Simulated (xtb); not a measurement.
# Si2H4OF− (SMILES F[SiH-]O[SiH3]): GFN2-xTB

Aim: the vertical singlet–triplet gap of Si2H4OF− at GFN2-xTB, from 2 runs. 

The calculation is run with xtb 6.7.1.

4 further runs of the same task are left out: 4 set aside as unsound or not needed.

### 1 The molecule

Si2H4OF−: 8 atoms, total charge -1, spin state singlet. As SMILES, `F[SiH-]O[SiH3]`. Geometry: relaxed at GFN2-xTB. This is one conformer, not always the lowest.

Bond lengths: F1–Si2 1.698 Å, Si2–O3 1.754 Å, O3–Si4 1.563 Å, Si2–H5 1.509 Å, Si4–H6 1.483 Å, Si4–H7 1.483 Å, Si4–H8 1.476 Å. Angles: F1–Si2–O3 98.6°, Si2–O3–Si4 141.1°, F1–Si2–H5 93.4°, O3–Si2–H5 98.1°, O3–Si4–H6 113.4°, O3–Si4–H7 105.8°, O3–Si4–H8 115.5°, H6–Si4–H7 107.5°, H6–Si4–H8 106.4°, H7–Si4–H8 107.8°.

### 2 Energy and gradient at GFN2-xTB

The input, in.coord:

```
$coord angs
    -1.0182300     0.5218400    -2.1363400  F
     0.5957300     0.8543000    -1.7254900  Si
     0.7545100    -0.2460500    -0.3682500  O
     0.0188600    -0.6753200     0.9426200  Si
     0.2366400     2.0981700    -0.9499400  H
     0.0099200     0.3787900     1.9861700  H
     0.7851600    -1.8262400     1.4786700  H
    -1.3825800    -1.1054900     0.7725500  H
$end
```

Launch:

```sh
$ xtb in.coord --chrg -1 --json --grad > run.log
```

The log of the run:

```text
* xtb version 6.7.1
[...]
          :  # basis functions                  32          :
[...]
          :  # electrons                        26          :
[...]
          :  Hamiltonian                  GFN2-xTB          :
[...]
          :  net charge                         -1          :
          :  unpaired electrons                  0          :
[...]
   *** convergence criteria satisfied after 13 iterations ***
[...]
         ::                     SUMMARY                     ::
         :::::::::::::::::::::::::::::::::::::::::::::::::::::
         :: total energy             -14.610169892206 Eh    ::
         :: gradient norm              0.000740331061 Eh/a0 ::
         :: HOMO-LUMO gap              3.133688594058 eV    ::
         ::.................................................::
         :: SCC energy               -14.672798989437 Eh    ::
         :: -> isotropic ES            0.177046407994 Eh    ::
         :: -> anisotropic ES         -0.017089249160 Eh    ::
         :: -> anisotropic XC         -0.011077077030 Eh    ::
         :: -> dispersion             -0.006943616598 Eh    ::
         :: repulsion energy           0.062629097231 Eh    ::
         :: add. restraining           0.000000000000 Eh    ::
         :: total charge              -1.000000000000 e     ::
         :::::::::::::::::::::::::::::::::::::::::::::::::::::
[...]
        13        2.0000           -0.0997833              -2.7152 (HOMO)
        14                          0.0153777               0.4184 (LUMO)
[...]
     #   Z          covCN         q      C6AA      α(0)
     1   9 F        0.702    -0.431    13.928     4.407
     2  14 Si       2.451     0.295   185.265    29.751
     3   8 O        1.533    -0.519    23.407     6.526
     4  14 Si       3.595     0.503    98.086    19.026
     5   1 H        0.902    -0.250    15.449     6.150
     6   1 H        0.912    -0.195    10.486     5.065
     7   1 H        0.912    -0.224    12.838     5.605
     8   1 H        0.915    -0.179     9.337     4.779
[...]
molecular dipole:
                 x           y           z       tot (Debye)
 q only:        0.457      -0.332       0.862
   full:       -0.390      -0.516       2.104       5.594
molecular quadrupole (traceless):
[...]
          | TOTAL ENERGY              -14.610169892206 Eh   |
          | GRADIENT NORM               0.000740331061 Eh/α |
          | HOMO-LUMO GAP               3.133688594058 eV   |
           -------------------------------------------------
[...]
```

Standard error:

```text
normal termination of xtb
```

Wall time 0.038 s (1 thread of AMD EPYC 9R45 (Zen 5), shared host).

### 3 The triplet at the same level

The input, start.xyz:

```xyz
8

F     -1.01823000     0.52184000    -2.13634000
Si     0.59573000     0.85430000    -1.72549000
O      0.75451000    -0.24605000    -0.36825000
Si     0.01886000    -0.67532000     0.94262000
H      0.23664000     2.09817000    -0.94994000
H      0.00992000     0.37879000     1.98617000
H      0.78516000    -1.82624000     1.47867000
H     -1.38258000    -1.10549000     0.77255000
```

Launch:

```sh
$ xtb start.xyz --grad -c -1 --uhf 2 --gfn 2 | tee run.log
```

The log of the run:

```text
* xtb version 6.7.1
[...]
          :  # basis functions                  32          :
[...]
          :  # electrons                        26          :
[...]
          :  Hamiltonian                  GFN2-xTB          :
[...]
          :  net charge                         -1          :
          :  unpaired electrons                  2          :
[...]
   *** convergence criteria satisfied after 16 iterations ***
[...]
         ::                     SUMMARY                     ::
         :::::::::::::::::::::::::::::::::::::::::::::::::::::
         :: total energy             -14.482714095219 Eh    ::
         :: gradient norm              0.056908896443 Eh/a0 ::
         :: HOMO-LUMO gap              0.418451805006 eV    ::
         ::.................................................::
         :: SCC energy               -14.545343192450 Eh    ::
         :: -> isotropic ES            0.171173820796 Eh    ::
         :: -> anisotropic ES         -0.011253896124 Eh    ::
         :: -> anisotropic XC         -0.003067763984 Eh    ::
         :: -> dispersion             -0.006705203161 Eh    ::
         :: repulsion energy           0.062629097231 Eh    ::
         :: add. restraining           0.000000000000 Eh    ::
         :: total charge              -1.000000000000 e     ::
         :::::::::::::::::::::::::::::::::::::::::::::::::::::
[...]
        14        0.9997            0.0166203               0.4523 (HOMO)
        15        0.0003            0.0319981               0.8707 (LUMO)
[...]
     #   Z          covCN         q      C6AA      α(0)
     1   9 F        0.702    -0.415    13.720     4.374
     2  14 Si       2.451     0.271   186.401    29.842
     3   8 O        1.533    -0.505    23.095     6.483
     4  14 Si       3.595     0.435    99.776    19.189
     5   1 H        0.902    -0.130     6.737     4.061
     6   1 H        0.912    -0.225    12.924     5.623
     7   1 H        0.912    -0.233    13.725     5.795
     8   1 H        0.915    -0.199    10.708     5.118
[...]
molecular dipole:
                 x           y           z       tot (Debye)
 q only:        0.508       0.253       0.364
   full:        0.131       0.076       1.082       2.776
molecular quadrupole (traceless):
[...]
          | TOTAL ENERGY              -14.482714095219 Eh   |
          | GRADIENT NORM               0.056908896443 Eh/α |
          | HOMO-LUMO GAP               0.418451805006 eV   |
           -------------------------------------------------
[...]
```

Standard error:

```text
normal termination of xtb
```

Run time: 0.034 s. Hardware: 1 thread of AMD EPYC 9R45 (Zen 5), shared host.

### 4 What came out

Level: GFN2-xTB.

| quantity | value |
| --- | --- |
| singlet: total energy | -14.61017 Eh |
| singlet: HOMO energy | -2.72 eV |
| singlet: LUMO energy | 0.42 eV |
| singlet: HOMO–LUMO gap | 3.13 eV |
| singlet: dispersion energy | -18.23 kJ/mol |
| singlet: largest force on an atom | 0.024 eV/Å |
| singlet: mean polarisability (D4 model) | 81.3 bohr³ |
| triplet: total energy | -14.48271 Eh |
| triplet: HOMO energy (partly filled) | 0.45 eV |
| triplet: LUMO energy | 0.87 eV |
| triplet: dispersion energy | -17.60 kJ/mol |
| triplet: largest force on an atom | 2.124 eV/Å |
| triplet: mean polarisability (D4 model) | 80.5 bohr³ |
| vertical energy of the triplet above the singlet | 3.468 eV |

The method runs without spin polarisation, so open shells lack the exchange term that lowers high spin: such gaps come out too high and can have the wrong sign. At this shape the triplet lies 3.47 eV (80 kcal/mol) above the singlet. Mulliken charges (singlet) run from -0.52 on O3 to +0.50 on Si4. Mulliken charges (triplet) run from -0.51 on O3 to +0.44 on Si4. The HOMO (triplet) lies at positive energy, 0.45 eV: the electron is unbound at this level or held by a compact basis; values depend on the basis.
